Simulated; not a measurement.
**Platinum, dhcp under r²SCAN: from relaxation to bulk modulus**

Aim: take platinum in the dhcp structure, relax it, solve it on a dense k-mesh, then scale the cell to 7 volumes from 88 to 112 % of the relaxed one and try a fit of the equation of state. The start is ferromagnetic. The k-meshes are 13×13×4 for the relaxation; 17×17×5 for the dense run; 15×15×4 for the volumes.

Method: DFT r2SCAN, plane waves (500 eV) with PAW, scalar-relativistic; PBE-made PAW files.

## (1) The system as given

It takes space group P6_3/mmc (No. 194, hexagonal). The conventional cell has a = 2.774 Å, b = 2.774 Å, c = 9.060 Å, α = 90.00°, β = 90.00°, γ = 120.00°. Pt (site symmetry -3m) has 12 Pt at 2.77 Å as nearest neighbours. Pt (site symmetry -6m2) has 12 Pt at 2.77 Å as nearest neighbours.

Coordinates:

```cif
data_structure
_symmetry_space_group_name_H-M 'P6_3/mmc'
_symmetry_Int_Tables_number 194
_cell_length_a 2.7740
_cell_length_b 2.7740
_cell_length_c 9.0600
_cell_angle_alpha 90.000
_cell_angle_beta 90.000
_cell_angle_gamma 120.000
_cell_volume 60.38
loop_
_atom_site_label
_atom_site_type_symbol
_atom_site_symmetry_multiplicity
_atom_site_Wyckoff_symbol
_atom_site_fract_x
_atom_site_fract_y
_atom_site_fract_z
_atom_site_occupancy
Pt1 Pt 2 a 0.00000 0.00000 0.00000 1
Pt2 Pt 2 c 0.33333 0.66667 0.25000 1
```

The atoms start with moments of +1 ×4 μB.

## (2) Relaxing cell and atoms

input.yaml reads:

```yaml
crystal:
  lattice:
    - [2.7740467412, 0.0, 0.0]
    - [-1.3870233706, 2.4023949491, 0.0]
    - [0.0, 0.0, 9.0600366567]
  atoms:
    - { symbol: Pt, position: [0.0, 0.0, 0.0], spin: 1.0 }
    - { symbol: Pt, position: [0.0, 0.0, 0.5], spin: 1.0 }
    - { symbol: Pt, position: [0.3333333333, 0.6666666667, 0.25], spin: 1.0 }
    - { symbol: Pt, position: [0.6666666667, 0.3333333333, 0.75], spin: 1.0 }
hamiltonian:
  xc: r2scan
  pseudopotentials:
    kind: paw
    paw:
      Pt: "pseudopotentials/Pt.paw"
basis:
  ecutwfc: 500
  fft_grid_basis: typed
kpoints:
  mp_grid: { grid: [13, 13, 4], shift: [0, 0, 0] }
magnetization:
  spin_polarized: true
scf:
  occupations: { method: fermi_dirac, width: 0.05 }
relax:
  max_steps: 60
  f_tol: 0.01
  cell: {}
```

Launch:

```
dft run input.yaml --threads 2 --pin off --max-ram 6144MiB --backend cpu --events-out ev --progress --plain --runs-dir out
```

Log:

```text
Warning: RAYON_NUM_THREADS=2 ignored (pool sized by the plan → 2); use --threads N
Engine: dft, aarch64-unknown-linux-gnu
Pseudopotentials: kind: paw
Pseudopotential: Pt, paw, valence charge 18, recommended cutoff 500 eV (meta_gga), <dir>
Functional definition: r2SCAN
  parameter k0 = 0.174
  parameter k1 = 0.065
  parameter a1 = 4.9479
  exchange = r2scan_x(k0 = k0, k1 = k1, a1 = a1)
  correlation = r2scan_c
Crystal: 4 atoms, lattice volume = 60.379 Å³
Basis set: ecut = 500 eV, 1533 PW (Γ), exchange–correlation on 96×96×288 points (64 copies of the dense FFT grid, shifted against one another)
Bands: 46, of which v1, the nominal top of the filled ones, is band 36 counted from 1 (35 counted from 0)
Symmetry: 24 space group operations
Space group: P63/mmc (ITA 194), of the structure as read, at distance tolerance 3.9e-5 Å
Magnetic group: BNS 194.263 (UNI 1493), of the structure as read, at distance tolerance 3.9e-5 Å
k-points: 63 of 676
Non-local potential: Pt, projectors of the file, l = 0: 3, l = 1: 2, l = 2: 2, l = 3: 1
PAW form: soft (Blöchl's): semilocal exchange-correlation on the pseudo side does not see the compensation charge
PAW frozen core: Pt, regenerated for the run's functional (the file was generated under x = pbe(κ = 0.804, μ = 0.2195149727645171), c = pbe(β = 0.06672455060314922))
PAW one-centre angular grid: Pt, 590 points (default); XC on 160 Gauss nodes
Initial density: superposition of atomic densities (chi_scale 0.1, normalization cell)
Starting moments: Σ|m| = 4 μB on 4 of 4 sites
Initial wavefunctions: pseudopotential atomic-orbital guess
Functional: x = r2scan, c = r2scan; τ floored in thin density (d = 2e-4 eV/Å³)
iter 1 solved again at ethr=2.70e-3 eV; its pass at ethr=3.10e-3 eV (dr2=1.94e0 eV) is discarded
SCF iter   1: F=—  HF=-50147.369324 eV  |F-HF|=—  |Δ(HF+E_count)|=         —  Δρ=3.87e-2 (↑3.87e-2 ↓3.28e-2)  dr2=2.59e0  dr2_τ=3.31e-2  dr2_m=1.05e-1  M=2.509 μB ∫|m|=2.577 μB  β_m=0.80  ethr=2.70e-3  ⟨swp⟩=2.0  Hψ=30645  notcnv=0
Mixer restart at iter 1: flushing history
preconditioner: auto → Kerker (q_TF=auto, 2.810 Å⁻¹)  [metal: Δε(μ)=0.014 eV  Ē_g=11.397 eV  σ=0.050 eV  W_gap=0.07  n_scr=26 (ndim 8)  ℏωp=30.2 eV  f_vac=0.000  D(μ)=3.36/eV (n_scr^D=38)]
spin=Collinear: Kerker preconditioning applied to the charge; magnetization (m = ρ↑ − ρ↓) channel mixes plain (no charge-response kernel on spin).
SCF iter   2: F=—  HF=-50146.546829 eV  |F-HF|=—  |Δ(HF+E_count)|=   8.22e-1  Δρ=2.04e-2 (↑1.93e-2 ↓2.04e-2)  dr2=7.85e-1  dr2_τ=2.39e-2  dr2_m=9.21e-3  M=2.401 μB ∫|m|=2.546 μB  β_m=1.00  ethr=2.70e-3  ⟨swp⟩=2.0  Hψ=9475  notcnv=0  κ⁻¹=1.0e0(r=1)
SCF iter   3: F=—  HF=-50146.827044 eV  |F-HF|=—  |Δ(HF+E_count)|=   2.80e-1  Δρ=1.25e-2 (↑1.25e-2 ↓1.18e-2)  dr2=2.81e-1  dr2_τ=6.89e-3  dr2_m=7.52e-4  M=2.328 μB ∫|m|=2.507 μB  β_m=0.91  ethr=1.09e-3  ⟨swp⟩=2.5  Hψ=8446  notcnv=0  defer=131  κ⁻¹=1.1e-1(r=2)
SCF iter   4: F=—  HF=-50146.973860 eV  |F-HF|=—  |Δ(HF+E_count)|=         —  Δρ=1.06e-2 (↑1.06e-2 ↓6.60e-3)  dr2=4.06e-2  dr2_τ=5.12e-3  dr2_m=2.63e-2  M=1.895 μB ∫|m|=2.063 μB  β_m=1.00  ethr=3.90e-4  ⟨swp⟩=2.0  Hψ=9195  notcnv=0  defer=204  κ⁻¹=1.1e-1(r=2)
SCF iter   5: F=—  HF=-50147.500537 eV  |F-HF|=—  |Δ(HF+E_count)|=         —  Δρ=3.88e-2 (↑3.88e-2 ↓3.68e-2)  dr2=1.45e-2  dr2_τ=1.12e-1  dr2_m=7.84e-1  M=-0.469 μB ∫|m|=0.469 μB  β_m=1.00  ethr=5.64e-5  ⟨swp⟩=2.5  Hψ=9702  notcnv=0  defer=280  κ⁻¹=1.1e-1(r=2)
SCF iter   6: F=—  HF=-50147.044464 eV  |F-HF|=—  |Δ(HF+E_count)|=   4.56e-1  Δρ=6.47e-3 (↑4.38e-3 ↓6.47e-3)  dr2=5.64e-2  dr2_τ=2.87e-3  dr2_m=3.34e-3  M=-0.241 μB ∫|m|=0.241 μB  β_m=0.46  ethr=6.94e-5  ⟨swp⟩=2.0  Hψ=11310  notcnv=0  defer=328  κ⁻¹=1.1e-1(r=2)
SCF iter   7: F=—  HF=-50146.983752 eV  |F-HF|=—  |Δ(HF+E_count)|=   6.07e-2  Δρ=3.70e-3 (↑2.84e-3 ↓3.70e-3)  dr2=4.90e-3  dr2_τ=1.33e-4  dr2_m=4.16e-3  M=-0.258 μB ∫|m|=0.258 μB  β_m=0.63  ethr=6.94e-5  ⟨swp⟩=2.2  Hψ=9612  notcnv=0  defer=371  κ⁻¹=4.8e-3(r=3)
[... 60 lines left out ...]
SCF iter  60: F=-50146.998638 eV  HF=-50146.998638 eV  |F-HF|=4.83e-9  |Δ(HF+E_count)|=    0.00e0  Δρ=1.22e-6 (↑9.99e-7 ↓1.22e-6)  dr2=5.32e-9  dr2_τ=1.10e-10  dr2_m=9.66e-11  M=-0.882 μB ∫|m|=0.931 μB  ethr=7.38e-12  ⟨swp⟩=1.0  Hψ=16730  notcnv=0
at 19 of the mixer's solves, the last at iteration 50, it left a direction of its history that read negative out of its fit and stepped the other way along it
SCF 1 converged in 60 iterations: F = -50146.998638 eV  dr2 = 5.32e-9
relax step   1: F+E_penalty+E_count = -50146.99863796 eV  Δ(F+E_penalty+E_count) = +0.000e0 eV  max|allowed force component| = 1.665e-16 eV/Å  Δτ_max = 0.0000 Å  P = +4.631 GPa  Ω = 60.379 Å³  (60 SCF iters, dr2 threshold 1.00e-7 eV, accepted)
[... 85 lines left out ...]
relax step   2: F+E_penalty+E_count = -50146.97277838 eV  Δ(F+E_penalty+E_count) = +2.586e-2 eV  max|allowed force component| = 1.619e-17 eV/Å  Δτ_max = 0.0000 Å  P = -7.652 GPa  Ω = 63.412 Å³  energy of the carried Pulay correction = -1.352e-3 eV  (62 SCF iters, dr2 threshold 4.00e-7 eV, rejected (line search))
[... 145 lines left out ...]
relax step   5: F+E_penalty+E_count = -50146.99388998 eV  Δ(F+E_penalty+E_count) = +3.058e-2 eV  max|allowed force component| = 7.170e-17 eV/Å  Δτ_max = 0.0000 Å  P = +2.136 GPa  Ω = 61.173 Å³  energy of the carried Pulay correction = -3.400e-4 eV  (19 SCF iters, dr2 threshold 4.00e-7 eV, rejected (line search))
[... 132 lines left out ...]
relax step   9: F+E_penalty+E_count = -50147.02952393 eV  Δ(F+E_penalty+E_count) = -5.087e-4 eV  max|allowed force component| = 1.480e-16 eV/Å  Δτ_max = 0.0000 Å  P = +0.015 GPa  Ω = 61.382 Å³  stress off target by 1.73e-2 GPa  SCF on the basis re-selected at this cell (its energy is not comparable with the rows above)  (12 SCF iters)
[... 1 line left out ...]
SCF converged after 12 iterations
Stability not checked: this state was not tested for a lower state beside it, because the mixer in use, unlike msr1, does not test its closes by its own steps (another_mixer; see scf.mixing.algorithm and scf.lower_state_search)
Magnetization: 0.0000 μB (36.0000 up, 36.0000 down)
Absolute magnetization: 0.0000 μB (∫|ρ↑−ρ↓|, with the PAW one-centre terms)
Spin contamination: 0.0000 ħ² per cell (⟨S²⟩ above its minimum at these occupations)
Per-site moments (μB) at R_I (Å): [(6.599083862255353e-8, 1.1369628247816275), (6.599083865181026e-8, 1.1369628247816275), (6.403609296121624e-8, 1.1369628247816275), (6.403609312004875e-8, 1.1369628247816275)]
Free energy (F): -50147.029524 eV
Harris-Foulkes:  -50147.029524 eV  (|F-HF|=2.18e-11)
Internal energy: -50146.971548 eV  (E = F + TS)
E sigma→0 (E₀):  -50147.000536 eV
Entropy (-TS):   -0.057976 eV (-14.494 meV/atom)
Fermi energy:    22.603111 eV
--- Per-component energies (eV) ---
  E_band       = -620.262354
  E_kinetic    = 2551.533534
  E_local      = -5959.821461  (includes V_loc(G=0)·N_el)
  E_nonlocal   = 808.344273
  E_hartree    = 2217.208409
  E_xc         = -1000.613241
  E_vxc        = -1350.327791  (∫ρ·V_xc dr)
  E_paw        = -37919.564598  (= ΣΔE_a)
  E_vpaw       = -1190.669317  (= ΣTr[D̂ρ^β])
  E_aug_tail   = 0.000616  (compensation charges beyond the density's cutoff)
  E_vtau       = 86.261120  (kinetic-family band-sum trace: ∫τ·v_τ [+ j·A + Jᵃ·Aᵃ] dr)
  E_ewald      = -10843.133102
  E_core_change = -0.925978  (= ΣΔE_core)
  E_smearing   = -0.057976  (= −TS)
  E_closure    = 0.000000  (closes the sum)
  Σ components = -50147.029524   (vs F -50147.029524, Δ=0.00e0)
--- Forces (eV/Å), atoms counted from 1 ---
  atom   1  Pt     0.00000000     0.00000000     0.00000000
  atom   2  Pt     0.00000000     0.00000000    -0.00000000
  atom   3  Pt     0.00000000    -0.00000000     0.00000000
  atom   4  Pt     0.00000000     0.00000000     0.00000000
  max |Σ_I F_I| component: 1.85e-17 eV/Å
--- Stress (GPa, compression-positive) ---
        0.017304      -0.000000       0.000000
       -0.000000       0.017304       0.000000
        0.000000       0.000000       0.010844
  P = ⅓ Tr σ = 0.0152 GPa (0.152 kbar)
--- Relaxed structure (8 steps of the walk, 6 accepted, 1 SCFs on fresh bases) ---
  F+E_penalty+E_count = -50147.02952393 eV   max|allowed force component| = 1.480e-16 eV/Å   (the final SCF, on the basis selected at the relaxed cell)
  cell:  # Å, volume = 61.3815 Å³
    - [2.7562735146221273, 0.0, 0.0]
    - [-1.3781367573110637, 2.387002883440982, 0.0]
    - [0.0, 0.0, 9.329590788233707]
  atoms:
    - { symbol: Pt, position: [-7.816813624327932e-34, -4.453030918928331e-34, 0.0] }
    - { symbol: Pt, position: [-7.583892300602102e-34, -4.160755096776448e-34, 0.4999999999999999] }
    - { symbol: Pt, position: [0.33333333333333326, 0.6666666666666666, 0.24999999999999994] }
    - { symbol: Pt, position: [0.6666666666666667, 0.3333333333333333, 0.7499999999999998] }
```

It took 14 min on 2 threads of Arm Neoverse V2, shared host; peak memory 1.4 GiB.

Relaxation path:

```
step  energy change (meV/atom)  largest force (eV/Å)  pressure (GPa)  volume (Å³/atom)  accepted
   1                      0.00                0.0000            4.63            15.095       yes
   2                      6.46                0.0000           -7.65            15.853        no
   3                     -5.79                0.0000           -0.42            15.370       yes
   4                     -6.46                0.0000           -0.62            15.375       yes
   5                      1.19                0.0000            2.14            15.293        no
   6                     -7.46                0.0000           -0.30            15.359       yes
   7                     -7.58                0.0000            0.08            15.343       yes
   8                     -7.59                0.0000            0.01            15.345       yes
   9                     -7.72                0.0000            0.02            15.345       yes
```

Steps that repeat a cell are solved on a basis chosen anew, so their changes of energy are no gain of the relaxation.

The cell of the run, before and after:

|  | before | after | change |
| --- | --- | --- | --- |
| a (Å) | 2.774 | 2.756 | -0.6 % |
| b (Å) | 2.774 | 2.756 | -0.6 % |
| c (Å) | 9.060 | 9.330 | +3.0 % |
| volume (Å³/atom) | 15.095 | 15.345 | +1.7 % |
| shortest distance (Å) | 2.774 | 2.756 | -0.6 % |
| space group (spins left aside) | P6_3/mmc | P6_3/mmc | same |

## (3) Single point on a dense mesh

input.yaml reads:

```yaml
crystal:
  lattice:
    - [2.7562735146, 0.0, 0.0]
    - [-1.3781367573, 2.3870028834, 0.0]
    - [0.0, 0.0, 9.3295907882]
  atoms:
    - { symbol: Pt, position: [1.0, 1.0, 0.0], spin: 1.0 }
    - { symbol: Pt, position: [1.0, 1.0, 0.5], spin: 1.0 }
    - { symbol: Pt, position: [0.3333333333, 0.6666666667, 0.25], spin: 1.0 }
    - { symbol: Pt, position: [0.6666666667, 0.3333333333, 0.75], spin: 1.0 }
hamiltonian:
  xc: r2scan
  pseudopotentials:
    kind: paw
    paw:
      Pt: "pseudopotentials/Pt.paw"
basis:
  ecutwfc: 500
  fft_grid_basis: typed
kpoints:
  mp_grid: { grid: [17, 17, 5], shift: [0, 0, 0] }
magnetization:
  spin_polarized: true
scf:
  occupations: { method: fermi_dirac, width: 0.05 }
```

Launch:

```
dft run input.yaml --threads 2 --pin off --max-ram 6144MiB --backend cpu --events-out ev --progress --plain --runs-dir out
```

Log, cut to the lines that bear on the results:

```text
Warning: RAYON_NUM_THREADS=2 ignored (pool sized by the plan → 2); use --threads N
[...]
[... 3 set-up lines as earlier in the session ...]
[...]
Crystal: 4 atoms, lattice volume = 61.382 Å³
Basis set: ecut = 500 eV, 1511 PW (Γ), exchange–correlation on 96×96×288 points (64 copies of the dense FFT grid, shifted against one another)
Bands: 46, of which v1, the nominal top of the filled ones, is band 36 counted from 1 (35 counted from 0)
[... 1 set-up line as earlier in the session ...]
[...]
WARN: the starting moments were not kept: the SCF closed with an absolute magnetisation of 2.0e-5 μB, where they sum to 4 μB in size (4 sites). That is at most 0.1 of that sum. Measured as dr2_m measures the in/out step, that magnetisation stands 8.5e-11 eV from none, at or under the [...]
SCF converged after 31 iterations
Magnetization: -0.0000 μB (36.0000 up, 36.0000 down)
Absolute magnetization: 0.0000 μB (∫|ρ↑−ρ↓|, with the PAW one-centre terms)
Spin contamination: 0.0000 ħ² per cell (⟨S²⟩ above its minimum at these occupations)
Per-site moments (μB) at R_I (Å): [(-5.008889853378011e-6, 1.1369628247673038), (-5.00888985335495e-6, 1.1369628247673038), (2.9312329101204245e-6, 1.1369628247673038), (2.931232910033117e-6, 1.1369628247673038)]
Free energy (F): -50147.050172 eV
[...]
E sigma→0 (E₀):  -50147.022202 eV
Entropy (-TS):   -0.055939 eV (-13.985 meV/atom)
Fermi energy:    22.595871 eV
[...]
```

Wall time 84 s (2 threads of Arm Neoverse V2, shared host); peak memory 0.8 GiB.

## (4) Volume × 0.88

input.yaml, as its differences from that of step 3:

```diff
@@ -2,5 +2,5 @@
   lattice:
-    - [2.7562735146, 0.0, 0.0]
-    - [-1.3781367573, 2.3870028834, 0.0]
-    - [0.0, 0.0, 9.3295907882]
+    - [2.6412927299, 0.0, 0.0]
+    - [-1.3206463649, 2.2874266029, 0.0]
+    - [0.0, 0.0, 8.9403973122]
   atoms:
@@ -20,3 +20,3 @@
 kpoints:
-  mp_grid: { grid: [17, 17, 5], shift: [0, 0, 0] }
+  mp_grid: { grid: [15, 15, 4], shift: [0, 0, 0] }
 magnetization:
@@ -25 +25,4 @@
   occupations: { method: fermi_dirac, width: 0.05 }
+  lower_state_search: "off"
+output:
+  stress: true
```

Launch:

```
dft run input.yaml --threads 2 --pin off --max-ram 6144MiB --backend cpu --events-out ev --progress --plain --runs-dir out
```

Log, cut to the lines that bear on the results:

```text
Warning: RAYON_NUM_THREADS=2 ignored (pool sized by the plan → 2); use --threads N
[...]
[... 3 set-up lines as earlier in the session ...]
[...]
Crystal: 4 atoms, lattice volume = 54.016 Å³
Basis set: ecut = 500 eV, 1377 PW (Γ), exchange–correlation on 80×80×288 points (64 copies of the dense FFT grid, shifted against one another)
Bands: 46, of which v1, the nominal top of the filled ones, is band 36 counted from 1 (35 counted from 0)
[... 1 set-up line as earlier in the session ...]
[...]
WARN: the starting moments were not kept: the SCF closed with an absolute magnetisation of 1.3e-4 μB, where they sum to 4 μB in size (4 sites). That is at most 0.1 of that sum. Measured as dr2_m measures the in/out step, that magnetisation stands 2.6e-9 eV from none, at or under the [...]
Spin contamination: 0.0000 ħ² per cell (⟨S²⟩ above its minimum at these occupations)
Per-site moments (μB) at R_I (Å): [(-3.286259496513542e-5, 1.0895332510779032), (-3.286259496514478e-5, 1.0895332510779032), (-3.137415127975126e-5, 1.0895332510779032), (-3.137415127980862e-5, 1.0895332510779032)]
Free energy (F): -50146.073482 eV
[...]
E sigma→0 (E₀):  -50146.051262 eV
Entropy (-TS):   -0.044440 eV (-11.110 meV/atom)
Fermi energy:    26.772652 eV
[...]
--- Stress (GPa, compression-positive) ---
       49.869420       0.000000       0.000000
        0.000000      49.869420      -0.000000
        0.000000      -0.000000      45.635468
  P = ⅓ Tr σ = 48.4581 GPa (484.581 kbar)
```

Wall time 46 s (2 threads of Arm Neoverse V2, shared host); peak memory 0.67 GiB.

## (5) Volume × 0.92

input.yaml, as its differences from that of step 4:

```diff
@@ -2,5 +2,5 @@
   lattice:
-    - [2.6412927299, 0.0, 0.0]
-    - [-1.3206463649, 2.2874266029, 0.0]
-    - [0.0, 0.0, 8.9403973122]
+    - [2.6807208223, 0.0, 0.0]
+    - [-1.3403604112, 2.3215723326, 0.0]
+    - [0.0, 0.0, 9.0738557538]
   atoms:
```

Launch:

```
dft run input.yaml --threads 2 --pin off --max-ram 6144MiB --backend cpu --events-out ev --progress --plain --runs-dir out
```

Log, cut to the lines that bear on the results:

```text
Warning: RAYON_NUM_THREADS=2 ignored (pool sized by the plan → 2); use --threads N
[...]
[... 3 set-up lines as earlier in the session ...]
[...]
Crystal: 4 atoms, lattice volume = 56.471 Å³
Basis set: ecut = 500 eV, 1413 PW (Γ), exchange–correlation on 80×80×288 points (64 copies of the dense FFT grid, shifted against one another)
Bands: 46, of which v1, the nominal top of the filled ones, is band 36 counted from 1 (35 counted from 0)
[... 1 set-up line as earlier in the session ...]
[...]
WARN: the starting moments were not kept: the SCF closed with an absolute magnetisation of 1.3e-4 μB, where they sum to 4 μB in size (4 sites). That is at most 0.1 of that sum. Measured as dr2_m measures the in/out step, that magnetisation stands 2.7e-9 eV from none, at or under the [...]
Spin contamination: 0.0000 ħ² per cell (⟨S²⟩ above its minimum at these occupations)
Per-site moments (μB) at R_I (Å): [(-3.1719078091904565e-5, 1.1057973392069165), (-3.171907809193097e-5, 1.1057973392069165), (-3.425880341212544e-5, 1.1057973392069165), (-3.425880341223536e-5, 1.1057973392069165)]
Free energy (F): -50146.653281 eV
[...]
E sigma→0 (E₀):  -50146.629606 eV
Entropy (-TS):   -0.047352 eV (-11.838 meV/atom)
Fermi energy:    25.259792 eV
[...]
--- Stress (GPa, compression-positive) ---
       28.921769      -0.000000      -0.000000
        0.000000      28.921769       0.000000
        0.000000       0.000000      26.371703
  P = ⅓ Tr σ = 28.0717 GPa (280.717 kbar)
```

It took 47 s on 2 threads of Arm Neoverse V2, shared host; peak memory 0.69 GiB.

## (6) Volume × 0.96

input.yaml, as its differences from that of step 5:

```diff
@@ -2,5 +2,5 @@
   lattice:
-    - [2.6807208223, 0.0, 0.0]
-    - [-1.3403604112, 2.3215723326, 0.0]
-    - [0.0, 0.0, 9.0738557538]
+    - [2.7190220088, 0.0, 0.0]
+    - [-1.3595110044, 2.354742133, 0.0]
+    - [0.0, 0.0, 9.2034997802]
   atoms:
```

Launch:

```
dft run input.yaml --threads 2 --pin off --max-ram 6144MiB --backend cpu --events-out ev --progress --plain --runs-dir out
```

Log, cut to the lines that bear on the results:

```text
Warning: RAYON_NUM_THREADS=2 ignored (pool sized by the plan → 2); use --threads N
[...]
[... 3 set-up lines as earlier in the session ...]
[...]
Crystal: 4 atoms, lattice volume = 58.926 Å³
Basis set: ecut = 500 eV, 1485 PW (Γ), exchange–correlation on 80×80×288 points (64 copies of the dense FFT grid, shifted against one another)
Bands: 46, of which v1, the nominal top of the filled ones, is band 36 counted from 1 (35 counted from 0)
[... 1 set-up line as earlier in the session ...]
[...]
WARN: the starting moments were not kept: the SCF closed with an absolute magnetisation of 4.2e-5 μB, where they sum to 4 μB in size (4 sites). That is at most 0.1 of that sum. Measured as dr2_m measures the in/out step, that magnetisation stands 4.3e-10 eV from none, at or under the [...]
Spin contamination: 0.0000 ħ² per cell (⟨S²⟩ above its minimum at these occupations)
Per-site moments (μB) at R_I (Å): [(-6.958422013305416e-7, 1.1215965786133777), (-6.95842201387307e-7, 1.1215965786133777), (3.867795887164273e-6, 1.1215965786133777), (3.86779588716732e-6, 1.1215965786133777)]
Free energy (F): -50146.957174 eV
[...]
E sigma→0 (E₀):  -50146.931917 eV
Entropy (-TS):   -0.050514 eV (-12.629 meV/atom)
Fermi energy:    23.875091 eV
[...]
--- Stress (GPa, compression-positive) ---
       12.656665       0.000000       0.000000
        0.000000      12.656665       0.000000
        0.000000       0.000000      11.472165
  P = ⅓ Tr σ = 12.2618 GPa (122.618 kbar)
```

Wall time 49 s (2 threads of Arm Neoverse V2, shared host); peak memory 0.7 GiB.

(Continued in part 2 of 3.)
